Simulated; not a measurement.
# MgSe2: a trial structure relaxed

Where does MgSe2 go from the start given, random cell with space group Cmme (No. 67)?

Method: DFT PBE, scalar-relativistic, plane waves, PAW.

**1. The structure to begin with**

Symmetry: Cmme, No. 67, orthorhombic system. The conventional cell has a = 5.683 Å, b = 7.221 Å, c = 8.256 Å, α = 90.00°, β = 90.00°, γ = 90.00°. Mg (site symmetry mm2) has 2 Se at 1.99 Å as nearest neighbours. Se (site symmetry m) has 1 Mg at 1.99 Å and 1 Se at 2.28 Å as nearest neighbours.

Structure file:

```cif
data_structure
_symmetry_space_group_name_H-M 'P 1'
_symmetry_Int_Tables_number 1
_cell_length_a 4.5946
_cell_length_b 4.5946
_cell_length_c 8.2559
_cell_angle_alpha 90.000
_cell_angle_beta 90.000
_cell_angle_gamma 103.600
_cell_volume 169.40
loop_
_atom_site_label
_atom_site_type_symbol
_atom_site_fract_x
_atom_site_fract_y
_atom_site_fract_z
_atom_site_occupancy
Mg1 Mg 0.75000 0.25000 0.12500 1
Mg2 Mg 0.25000 0.75000 0.87500 1
Se1 Se 0.04914 0.54914 0.25000 1
Se2 Se 0.45086 0.95086 0.25000 1
Se3 Se 0.95086 0.45086 0.75000 1
Se4 Se 0.54914 0.04914 0.75000 1
```

**2. Rough relaxation on the coarse mesh**

File input.yaml:

```yaml
crystal:
  lattice:
    - [2.8413773904, -3.6107280864, 0.0]
    - [2.8413773904, 3.6107280864, 0.0]
    - [0.0, 0.0, 8.255898159]
  atoms:
    - { symbol: Mg, position: [0.75, 0.25, 0.125] }
    - { symbol: Mg, position: [0.25, 0.75, 0.875] }
    - { symbol: Se, position: [0.0491432032, 0.5491432032, 0.25] }
    - { symbol: Se, position: [0.4508567968, 0.9508567968, 0.25] }
    - { symbol: Se, position: [0.9508567968, 0.4508567968, 0.75] }
    - { symbol: Se, position: [0.5491432032, 0.0491432032, 0.75] }
basis:
  ecutwfc: 420
kpoints:
  mp_grid: { grid: [4, 4, 2] }
hamiltonian:
  xc: pbe
scf:
  occupations: { method: gaussian, width: 0.1 }
  lower_state_search: "off"
output:
  forces: true
  stress: true
  eigenvalues: true
relax:
  adjacent_minimum: "off"
  f_tol: 0.04
  max_steps: 70
  cell: { stress_tol: 0.4 }
```

The run is started by

```console
dft run input.yaml --threads 1 --pin off --max-ram 2560MiB --backend cpu --events-out ev --progress --plain --runs-dir out
```

What it wrote:

```text
Warning: RAYON_NUM_THREADS=1 ignored (pool sized by the plan → 1); use --threads N
Engine: dft, aarch64-unknown-linux-gnu
Pseudopotentials: kind: paw
Pseudopotential: Mg, paw, valence charge 10, recommended cutoff 420 eV (normal), Mg.paw
Pseudopotential: Se, paw, valence charge 16, recommended cutoff 420 eV (normal), Se.paw
Functional definition: PBE
  parameter kappa = 0.804
  parameter beta = 0.06672455060314922
  exchange = pbe_x(kappa = kappa, mu = beta*pi^2/3)
  correlation = pbe_c(beta = beta)
Crystal: 6 atoms, lattice volume = 169.402 Å³
Basis set: ecut = 420 eV, 3339 PW (Γ), exchange–correlation on 64×64×120 points (8 copies of the dense FFT grid, shifted against one another)
Bands: 51, of which v1, the nominal top of the filled ones, is band 42 counted from 1 (41 counted from 0)
Symmetry: 8 space group operations
Space group: Cmme (ITA 67), of the structure as read, at distance tolerance 5.5e-5 Å
k-points: 14 of 32
Non-local potential: Mg, projectors of the file, l = 0: 3, l = 1: 2, l = 2: 1
Non-local potential: Se, projectors of the file, l = 0: 2, l = 1: 2, l = 2: 3, l = 3: 1
PAW form: soft (Blöchl's): semilocal exchange-correlation on the pseudo side does not see the compensation charge
PAW one-centre angular grid: Mg, 110 points (default); XC on 64 Gauss nodes
PAW one-centre angular grid: Se, 590 points (default); XC on 64 Gauss nodes
Initial density: superposition of atomic densities (neutral atoms: chi_scale 0, normalization atom), corrected by the library's trained network
Initial wavefunctions: pseudopotential atomic-orbital guess
Functional: x = pbe(κ = 0.804, μ = 0.2195149727645171), c = pbe(β = 0.06672455060314922)
SCF iter   1: F=—  HF=-25717.662112 eV  |F-HF|=—  |Δ(HF+E_count)|=         —  Δρ=2.49e-3  dr2=1.23e-2  ethr=1.77e-3  ⟨swp⟩=7.5  Hψ=2780  notcnv=0  defer=7
preconditioner: auto → LDOS  [metal: Δε(μ)=0.014 eV  Ē_g=10.034 eV  σ=0.100 eV  W_gap=0.08  n_scr=42 (ndim 8)  ℏωp=15.1 eV  f_vac=0.195  D(μ)=8.02/eV (n_scr^D=74)  β→1.0]
SCF iter   2: F=—  HF=-25717.665934 eV  |F-HF|=—  |Δ(HF+E_count)|=   3.82e-3  Δρ=9.59e-4  dr2=1.47e-3  ethr=1.46e-5  ⟨swp⟩=2.0  Hψ=1180  notcnv=0  defer=30
SCF iter   3: F=—  HF=-25717.666066 eV  |F-HF|=—  |Δ(HF+E_count)|=   1.32e-4  Δρ=3.33e-4  dr2=3.94e-4  ethr=1.75e-6  ⟨swp⟩=2.1  Hψ=923  notcnv=0  defer=30
SCF iter   4: F=—  HF=-25717.666075 eV  |F-HF|=—  |Δ(HF+E_count)|=   9.25e-6  Δρ=1.78e-4  dr2=7.94e-5  ethr=4.69e-7  ⟨swp⟩=2.0  Hψ=837  notcnv=0  defer=30
SCF iter   5: F=—  HF=-25717.666122 eV  |F-HF|=—  |Δ(HF+E_count)|=   4.66e-5  Δρ=9.61e-5  dr2=2.18e-5  ethr=9.45e-8  ⟨swp⟩=2.0  Hψ=811  notcnv=0  defer=30
SCF iter   6: F=—  HF=-25717.666130 eV  |F-HF|=—  |Δ(HF+E_count)|=   7.70e-6  Δρ=6.32e-5  dr2=1.30e-5  ethr=2.59e-8  ⟨swp⟩=2.0  Hψ=817  notcnv=0  defer=30
SCF iter   7: F=—  HF=-25717.666128 eV  |F-HF|=—  |Δ(HF+E_count)|=   1.28e-6  Δρ=2.87e-5  dr2=2.84e-6  ethr=1.54e-8  ⟨swp⟩=2.0  Hψ=811  notcnv=0  defer=30
SCF iter   8: F=-25717.666128 eV  HF=-25717.666128 eV  |F-HF|=5.95e-8  |Δ(HF+E_count)|=   2.25e-7  Δρ=7.38e-6  dr2=9.44e-8  ethr=1.19e-10  ⟨swp⟩=9.3  Hψ=3517  notcnv=0
SCF 1 converged in 8 iterations: F = -25717.666128 eV  dr2 = 9.44e-8
relax step   1: F+E_penalty+E_count = -25717.66612806 eV  Δ(F+E_penalty+E_count) = +0.000e0 eV  max|allowed force component| = 8.707e0 eV/Å  Δτ_max = 0.0000 Å  P = +21.880 GPa  Ω = 169.402 Å³  (8 SCF iters, dr2 threshold 1.00e-7 eV, accepted)
Crystal: 6 atoms, lattice volume = 179.675 Å³
Basis set: ecut = 420 eV, 3479 PW (Γ), exchange–correlation on 64×64×120 points (8 copies of the dense FFT grid, shifted against one another)
Initial density: handed on by an earlier stage of this run
Initial wavefunctions: those handed on with the density
iter 1 solved again at ethr=8.24e-4 eV; its pass at ethr=3.10e-3 eV (dr2=6.92e-1 eV) is discarded
SCF iter   1: F=—  HF=-25722.930611 eV  |F-HF|=—  |Δ(HF+E_count)|=         —  Δρ=1.78e-2  dr2=7.03e-1  ethr=8.24e-4  ⟨swp⟩=1.1  Hψ=3444  notcnv=0
preconditioner: auto → LDOS  [metal: Δε(μ)=0.040 eV  Ē_g=9.488 eV  σ=0.100 eV  W_gap=0.22  n_scr=42 (ndim 8)  ℏωp=14.7 eV  f_vac=0.191  D(μ)=6.89/eV (n_scr^D=46)  β→1.0]
SCF iter   2: F=—  HF=-25722.791030 eV  |F-HF|=—  |Δ(HF+E_count)|=   1.40e-1  Δρ=9.37e-3  dr2=3.26e-1  ethr=8.24e-4  ⟨swp⟩=4.1  Hψ=1408  notcnv=0  defer=1
SCF iter   3: F=—  HF=-25722.718881 eV  |F-HF|=—  |Δ(HF+E_count)|=   7.21e-2  Δρ=1.90e-3  dr2=1.01e-2  ethr=3.89e-4  ⟨swp⟩=3.0  Hψ=1117  notcnv=0  defer=46
SCF iter   4: F=—  HF=-25722.718903 eV  |F-HF|=—  |Δ(HF+E_count)|=   2.23e-5  Δρ=7.80e-4  dr2=2.26e-3  ethr=1.20e-5  ⟨swp⟩=2.0  Hψ=1239  notcnv=0  defer=46
SCF iter   5: F=—  HF=-25722.718989 eV  |F-HF|=—  |Δ(HF+E_count)|=   8.59e-5  Δρ=4.47e-4  dr2=5.47e-4  ethr=2.69e-6  ⟨swp⟩=2.5  Hψ=1032  notcnv=0  defer=46
SCF iter   6: F=—  HF=-25722.719162 eV  |F-HF|=—  |Δ(HF+E_count)|=   1.73e-4  Δρ=2.34e-4  dr2=2.28e-4  ethr=6.51e-7  ⟨swp⟩=2.0  Hψ=857  notcnv=0  defer=49
SCF iter   7: F=—  HF=-25722.719164 eV  |F-HF|=—  |Δ(HF+E_count)|=   1.54e-6  Δρ=1.28e-4  dr2=4.50e-5  ethr=2.71e-7  ⟨swp⟩=2.0  Hψ=810  notcnv=0  defer=49
SCF iter   8: F=—  HF=-25722.719168 eV  |F-HF|=—  |Δ(HF+E_count)|=   4.75e-6  Δρ=4.89e-5  dr2=9.30e-6  ethr=5.36e-8  ⟨swp⟩=2.0  Hψ=838  notcnv=0  defer=49
SCF iter   9: F=-25722.719168 eV  HF=-25722.719169 eV  |F-HF|=2.89e-7  |Δ(HF+E_count)|=   4.12e-7  Δρ=1.05e-5  dr2=3.46e-7  ethr=7.14e-10  ⟨swp⟩=10.4  Hψ=4017  notcnv=0
SCF 2 converged in 9 iterations: F = -25722.719168 eV  dr2 = 3.46e-7
relax step   2: F+E_penalty+E_count = -25722.71916839 eV  Δ(F+E_penalty+E_count) = -5.053e0 eV  max|allowed force component| = 3.472e0 eV/Å  Δτ_max = 0.1948 Å  P = +8.131 GPa  Ω = 179.675 Å³  energy of the carried Pulay correction = -6.620e-4 eV  (9 SCF iters, dr2 threshold 6.00e-7 eV, accepted)
Crystal: 6 atoms, lattice volume = 182.667 Å³
Basis set: ecut = 420 eV, 3541 PW (Γ), exchange–correlation on 64×64×120 points (8 copies of the dense FFT grid, shifted against one another)
iter 1 solved again at ethr=5.31e-4 eV; its pass at ethr=3.10e-3 eV (dr2=4.46e-1 eV) is discarded
SCF iter   1: F=—  HF=-25724.154106 eV  |F-HF|=—  |Δ(HF+E_count)|=         —  Δρ=1.53e-2  dr2=4.56e-1  ethr=5.31e-4  ⟨swp⟩=1.1  Hψ=3545  notcnv=0
preconditioner: auto → LDOS  [metal: Δε(μ)=0.075 eV  Ē_g=9.277 eV  σ=0.100 eV  W_gap=0.39  n_scr=42 (ndim 8)  ℏωp=14.5 eV  f_vac=0.165  D(μ)=6.70/eV (n_scr^D=42)  β→1.0]
SCF iter   2: F=—  HF=-25724.122723 eV  |F-HF|=—  |Δ(HF+E_count)|=   3.14e-2  Δρ=7.44e-3  dr2=3.05e-1  ethr=5.31e-4  ⟨swp⟩=3.9  Hψ=1319  notcnv=0  defer=3
SCF iter   3: F=—  HF=-25724.053964 eV  |F-HF|=—  |Δ(HF+E_count)|=   6.88e-2  Δρ=1.43e-3  dr2=6.98e-3  ethr=3.63e-4  ⟨swp⟩=3.0  Hψ=1086  notcnv=0  defer=36
SCF iter   4: F=—  HF=-25724.053779 eV  |F-HF|=—  |Δ(HF+E_count)|=   1.85e-4  Δρ=5.61e-4  dr2=6.20e-4  ethr=8.31e-6  ⟨swp⟩=2.0  Hψ=1264  notcnv=0  defer=36
SCF iter   5: F=—  HF=-25724.054068 eV  |F-HF|=—  |Δ(HF+E_count)|=   2.90e-4  Δρ=3.13e-4  dr2=3.80e-4  ethr=7.38e-7  ⟨swp⟩=2.0  Hψ=1233  notcnv=0  defer=36
SCF iter   6: F=—  HF=-25724.054150 eV  |F-HF|=—  |Δ(HF+E_count)|=   8.19e-5  Δρ=1.55e-4  dr2=6.28e-5  ethr=4.52e-7  ⟨swp⟩=2.0  Hψ=818  notcnv=0  defer=36
SCF iter   7: F=—  HF=-25724.054170 eV  |F-HF|=—  |Δ(HF+E_count)|=   1.96e-5  Δρ=4.34e-5  dr2=7.00e-6  ethr=7.47e-8  ⟨swp⟩=2.0  Hψ=867  notcnv=0  defer=36
SCF iter   8: F=-25724.054171 eV  HF=-25724.054170 eV  |F-HF|=3.70e-7  |Δ(HF+E_count)|=   4.97e-7  Δρ=1.65e-5  dr2=4.88e-7  ethr=7.14e-10  ⟨swp⟩=9.9  Hψ=4040  notcnv=0
SCF 3 converged in 8 iterations: F = -25724.054171 eV  dr2 = 4.88e-7
relax step   3: F+E_penalty+E_count = -25724.05417084 eV  Δ(F+E_penalty+E_count) = -1.335e0 eV  max|allowed force component| = 2.160e0 eV/Å  Δτ_max = 0.1943 Å  P = +3.676 GPa  Ω = 182.667 Å³  energy of the carried Pulay correction = -8.475e-4 eV  (8 SCF iters, dr2 threshold 6.00e-7 eV, accepted)
[... 12 lines left out ...]
relax step   4: F+E_penalty+E_count = -25724.90789766 eV  Δ(F+E_penalty+E_count) = -8.537e-1 eV  max|allowed force component| = 1.280e0 eV/Å  Δτ_max = 0.1998 Å  P = +1.008 GPa  Ω = 184.055 Å³  energy of the carried Pulay correction = -9.326e-4 eV  (7 SCF iters, dr2 threshold 6.00e-7 eV, accepted)
[... 12 lines left out ...]
relax step   5: F+E_penalty+E_count = -25725.35523674 eV  Δ(F+E_penalty+E_count) = -4.473e-1 eV  max|allowed force component| = 3.982e-1 eV/Å  Δτ_max = 0.1995 Å  P = +0.218 GPa  Ω = 183.971 Å³  energy of the carried Pulay correction = -9.274e-4 eV  (7 SCF iters, dr2 threshold 6.00e-7 eV, accepted)
[... 12 lines left out ...]
relax step   6: F+E_penalty+E_count = -25725.52697158 eV  Δ(F+E_penalty+E_count) = -1.717e-1 eV  max|allowed force component| = 6.917e-1 eV/Å  Δτ_max = 0.1764 Å  P = -0.252 GPa  Ω = 183.495 Å³  energy of the carried Pulay correction = -8.983e-4 eV  (7 SCF iters, dr2 threshold 6.00e-7 eV, accepted)
[... 11 lines left out ...]
relax step   7: F+E_penalty+E_count = -25725.60937283 eV  Δ(F+E_penalty+E_count) = -8.240e-2 eV  max|allowed force component| = 5.086e-1 eV/Å  Δτ_max = 0.0335 Å  P = -0.360 GPa  Ω = 187.729 Å³  energy of the carried Pulay correction = -1.154e-3 eV  (6 SCF iters, dr2 threshold 6.00e-7 eV, accepted)
[... 12 lines left out ...]
relax step   8: F+E_penalty+E_count = -25725.75160995 eV  Δ(F+E_penalty+E_count) = -1.422e-1 eV  max|allowed force component| = 1.184e-2 eV/Å  Δτ_max = 0.1445 Å  P = +0.316 GPa  Ω = 196.855 Å³  energy of the carried Pulay correction = -1.686e-3 eV  (7 SCF iters, dr2 threshold 6.00e-7 eV, accepted)
[... 12 lines left out ...]
relax step   9: F+E_penalty+E_count = -25725.75637784 eV  Δ(F+E_penalty+E_count) = -4.768e-3 eV  max|allowed force component| = 4.782e-3 eV/Å  Δτ_max = 0.0300 Å  P = -0.012 GPa  Ω = 204.514 Å³  energy of the carried Pulay correction = -2.113e-3 eV  (6 SCF iters, dr2 threshold 6.00e-7 eV, accepted)
Basis set: ecut = 420 eV, 4005 PW (Γ), exchange–correlation on 72×72×120 points (8 copies of the dense FFT grid, shifted against one another)
Initial wavefunctions: pseudopotential atomic-orbital guess (no wavefunctions were taken with the density)
iter 1 solved again at ethr=2.02e-6 eV; its pass at ethr=3.10e-3 eV (dr2=1.70e-3 eV) is discarded
SCF iter   1: F=—  HF=-25725.714713 eV  |F-HF|=—  |Δ(HF+E_count)|=         —  Δρ=1.14e-3  dr2=2.71e-4  ethr=2.02e-6  ⟨swp⟩=2.6  Hψ=4031  notcnv=0
preconditioner: auto → LDOS  [insulator: Δε(μ)=0.151 eV  Ē_g=9.295 eV  σ=0.100 eV  W_gap=0.71  n_scr=42 (ndim 8)  ℏωp=13.7 eV  f_vac=0.269  D(μ)=2.28/eV (n_scr^D=6)  ε∞_Penn≈3.2  β→1.0]
SCF iter   2: F=—  HF=-25725.760753 eV  |F-HF|=—  |Δ(HF+E_count)|=   4.60e-2  Δρ=1.78e-4  dr2=8.67e-4  ethr=3.22e-7  ⟨swp⟩=3.3  Hψ=1270  notcnv=0  recentre
SCF iter   3: F=—  HF=-25725.751581 eV  |F-HF|=—  |Δ(HF+E_count)|=   9.17e-3  Δρ=4.48e-4  dr2=1.32e-5  ethr=3.22e-7  ⟨swp⟩=2.8  Hψ=1040  notcnv=0
SCF iter   4: F=—  HF=-25725.759781 eV  |F-HF|=—  |Δ(HF+E_count)|=   8.20e-3  Δρ=1.20e-4  dr2=1.01e-5  ethr=1.57e-8  ⟨swp⟩=3.1  Hψ=1126  notcnv=0
SCF iter   5: F=—  HF=-25725.760685 eV  |F-HF|=—  |Δ(HF+E_count)|=   9.05e-4  Δρ=6.01e-6  dr2=1.16e-7  ethr=1.20e-8  ⟨swp⟩=2.8  Hψ=916  notcnv=0
SCF iter   6: F=—  HF=-25725.760716 eV  |F-HF|=—  |Δ(HF+E_count)|=   3.07e-5  Δρ=1.27e-6  dr2=4.97e-9  ethr=1.38e-10  ⟨swp⟩=2.4  Hψ=1142  notcnv=0
SCF iter   7: F=-25725.760716 eV  HF=-25725.760716 eV  |F-HF|=3.27e-10  |Δ(HF+E_count)|=   4.85e-9  Δρ=3.90e-7  dr2=3.46e-10  ethr=4.57e-12  ⟨swp⟩=7.3  Hψ=2734  notcnv=0
SCF 10 converged in 7 iterations: F = -25725.760716 eV  dr2 = 3.46e-10
relax step  10: F+E_penalty+E_count = -25725.76071607 eV  Δ(F+E_penalty+E_count) = -4.338e-3 eV  max|allowed force component| = 5.055e-3 eV/Å  Δτ_max = 0.0000 Å  P = +0.028 GPa  Ω = 204.514 Å³  stress off target by 5.59e-2 GPa  SCF on the basis re-selected at this cell (its energy is not comparable with the rows above)  (7 SCF iters)
basis re-selected at this cell: Δ(F+E_penalty+E_count) = -4.338e-3 eV, ΔP = +0.039 GPa vs the last step (what re-selecting the basis moved, of the pressure what is left beyond the Pulay correction that the steps carried, after the strain that the cell walked since its last selection, with what the two solves' SCF thresholds leave and, on support functions, any second-order correction that the steps lacked; it is no measure of the basis error at this ecutwfc). The dense FFT grid was sized anew with the basis: this SCF ran on 36×36×60 points, the steps before it on 32×32×60, so part of this shift can come from that change (see relax.cell in the input reference). This SCF's stress stands 5.59e-2 GPa from its target on what of the cell is left free (relax.cell.stress_tol is 4.00e-1 GPa) and its largest allowed force component is 5.06e-3 eV/Å (relax.f_tol is 4.00e-2 eV/Å): within both
SCF converged after 7 iterations
Free energy (F): -25725.760716 eV
Harris-Foulkes:  -25725.760716 eV  (|F-HF|=3.27e-10)
Internal energy: -25725.749400 eV  (E = F + TS)
E sigma→0 (E₀):  -25725.755058 eV
Entropy (-TS):   -0.011316 eV (-1.886 meV/atom)
Fermi energy:    3.023508 eV
--- Per-component energies (eV) ---
  E_band       = -2580.598667
  E_kinetic    = 620.219616
  E_local      = -16764.036520  (includes V_loc(G=0)·N_el)
  E_nonlocal   = -2189.714607
  E_hartree    = 7699.378087
  E_xc         = -472.064714
  E_vxc        = -463.555255  (∫ρ·V_xc dr)
  E_paw        = -8230.872590  (= ΣΔE_a)
  E_vpaw       = 817.733410  (= ΣTr[D̂ρ^β])
  E_aug_tail   = -0.002376  (compensation charges beyond the density's cutoff)
  E_ewald      = -6388.656296
  E_smearing   = -0.011316  (= −TS)
  E_closure    = 0.000000  (closes the sum)
  Σ components = -25725.760716   (vs F -25725.760716, Δ=0.00e0)
--- Forces (eV/Å), atoms counted from 1 ---
  atom   1  Mg     0.00000000     0.00000000    -0.00012502
  atom   2  Mg     0.00000000     0.00000000     0.00012502
  atom   3  Se    -0.00030345     0.00000000    -0.00505529
  atom   4  Se     0.00030345     0.00000000    -0.00505529
  atom   5  Se     0.00030345     0.00000000     0.00505529
  atom   6  Se    -0.00030345     0.00000000     0.00505529
  max |Σ_I F_I| component: 1.69e-21 eV/Å
--- Stress (GPa, compression-positive) ---
       -0.020470       0.000000       0.000000
        0.000000       0.047453       0.000000
        0.000000       0.000000       0.055851
  P = ⅓ Tr σ = 0.0276 GPa (0.276 kbar)
--- Band table (eV; the first three rows and the last of 14) ---
  k-point 0: bands = ["-72.6032", "-72.5984", "-44.1758", "-44.1758", "-44.1526", "-44.1526", "-44.1219", "-44.1214", "-44.1205", "-44.1205", "-44.1153", "-44.1152", "-44.1146", "-44.1146", "-43.9703", "-43.9702", "-43.9697", "-43.9695", "-43.9681", "-43.9681", "-43.9676", "-43.9676", "-39.4248", "-39.4199", "-39.3709", "-39.3126", "-39.3115", "-39.3039", "-10.1969", "-9.9748", "-7.8384", "-7.7199", "-1.6848", "-1.4782", "-1.4163", "0.6717", "1.2839", "1.6711", "1.9420", "2.2508", "2.5983", "2.6723", "4.6924", "6.3333", "6.3848", "6.6867", "7.2825", "8.2838", "8.7438", "8.8162", "8.8198"]
  k-point 1: bands = ["-72.6032", "-72.5984", "-44.1758", "-44.1758", "-44.1526", "-44.1526", "-44.1219", "-44.1214", "-44.1205", "-44.1205", "-44.1153", "-44.1152", "-44.1146", "-44.1146", "-43.9703", "-43.9702", "-43.9697", "-43.9695", "-43.9681", "-43.9681", "-43.9676", "-43.9676", "-39.4248", "-39.4199", "-39.3709", "-39.3126", "-39.3115", "-39.3039", "-10.1741", "-10.0005", "-7.8196", "-7.7400", "-1.6600", "-1.4448", "-1.2921", "0.2702", "1.4426", "1.7009", "1.9070", "2.2896", "2.4234", "2.5506", "5.2784", "6.3471", "6.3708", "6.7107", "7.4947", "8.0370", "8.5967", "8.7228", "8.9213"]
  k-point 2: bands = ["-72.6025", "-72.5991", "-44.1724", "-44.1724", "-44.1560", "-44.1560", "-44.1209", "-44.1205", "-44.1197", "-44.1197", "-44.1162", "-44.1162", "-44.1154", "-44.1154", "-43.9702", "-43.9701", "-43.9698", "-43.9696", "-43.9681", "-43.9680", "-43.9677", "-43.9677", "-39.4241", "-39.4206", "-39.3624", "-39.3211", "-39.3104", "-39.3050", "-9.9469", "-9.7344", "-8.3411", "-8.1960", "-1.1783", "-0.7262", "-0.4687", "0.7380", "0.9019", "1.5129", "1.8628", "1.8644", "2.2809", "2.2923", "4.4376", "4.6199", "5.2179", "6.7125", "7.8316", "8.1631", "8.6051", "9.3062", "9.4288"]
  k-point 13: bands = ["-72.6032", "-72.5984", "-44.1758", "-44.1758", "-44.1526", "-44.1526", "-44.1219", "-44.1214", "-44.1205", "-44.1205", "-44.1153", "-44.1152", "-44.1146", "-44.1146", "-43.9702", "-43.9701", "-43.9698", "-43.9696", "-43.9682", "-43.9681", "-43.9676", "-43.9676", "-39.4254", "-39.4193", "-39.3710", "-39.3125", "-39.3115", "-39.3040", "-10.0157", "-9.8542", "-7.9516", "-7.8651", "-1.8841", "-1.6310", "-0.8248", "-0.1460", "0.3255", "0.5291", "1.1742", "2.2547", "3.5858", "3.7373", "5.1563", "6.0938", "6.4380", "6.4540", "7.2333", "8.7495", "8.7554", "8.8682", "10.4642"]
--- Relaxed structure (9 steps of the walk, 9 accepted, 1 SCFs on fresh bases) ---
  F+E_penalty+E_count = -25725.76071607 eV   max|allowed force component| = 5.055e-3 eV/Å   (the final SCF, on the basis selected at the relaxed cell)
  cell:  # Å, volume = 204.5144 Å³
    - [2.850355680161077, -4.1025060591505245, 0.0]
    - [2.850355680161077, 4.1025060591505245, 0.0]
    - [0.0, 0.0, 8.744714256718291]
  atoms:
    - { symbol: Mg, position: [0.75, 0.25, 1.0889011622452523e-5] }
    - { symbol: Mg, position: [0.25, 0.75, 0.9999891109883776] }
    - { symbol: Se, position: [1.7675199724176416e-5, 0.5000176751997242, 0.24430406223311552] }
    - { symbol: Se, position: [0.4999823248002757, 0.9999823248002757, 0.24430406223311552] }
    - { symbol: Se, position: [0.9999823248002757, 0.4999823248002757, 0.7556959377668846] }
    - { symbol: Se, position: [0.5000176751997242, 1.7675199724176416e-5, 0.7556959377668846] }
```

It took 2.5 min on 1 thread of Arm Neoverse N1, shared host; peak memory 0.46 GiB.

Relaxation path:

| step | energy from step 1 (eV/cell) | largest force component (eV/Å) | pressure (GPa) | volume (Å³) |
| --- | --- | --- | --- | --- |
| 1 | 0.0000 | 8.7071 | 21.88 | 169.40 |
| 2 | -5.0530 | 3.4721 | 8.13 | 179.68 |
| 3 | -6.3880 | 2.1605 | 3.68 | 182.67 |
| 4 | -7.2418 | 1.2796 | 1.01 | 184.05 |
| 5 | -7.6891 | 0.3982 | 0.22 | 183.97 |
| 6 | -7.8608 | 0.6917 | -0.25 | 183.49 |
| 7 | -7.9432 | 0.5086 | -0.36 | 187.73 |
| 8 | -8.0855 | 0.0118 | 0.32 | 196.85 |
| 9 | -8.0902 | 0.0048 | -0.01 | 204.51 |
| 10 | -8.0946 | 0.0051 | 0.03 | 204.51 |

Step 1 is the start. Step 10 repeats the geometry before it on a plane-wave basis chosen anew for that cell, so its energy need not be comparable with the rows above.

Lengths and angles in the start's conventional setting:

|  | before | after | change |
| --- | --- | --- | --- |
| a (Å) | 5.683 | 5.701 | +0.3 % |
| b (Å) | 7.221 | 8.205 | +13.6 % |
| c (Å) | 8.256 | 8.745 | +5.9 % |
| volume (Å³/atom) | 28.23 | 34.09 | +20.7 % |
| shortest distance (Å) | 1.989 | 2.568 | +29.1 % |
| space group (0.01 Å) | Cmme | Pmmm | changed |

(Continued in part 2 of 3.)
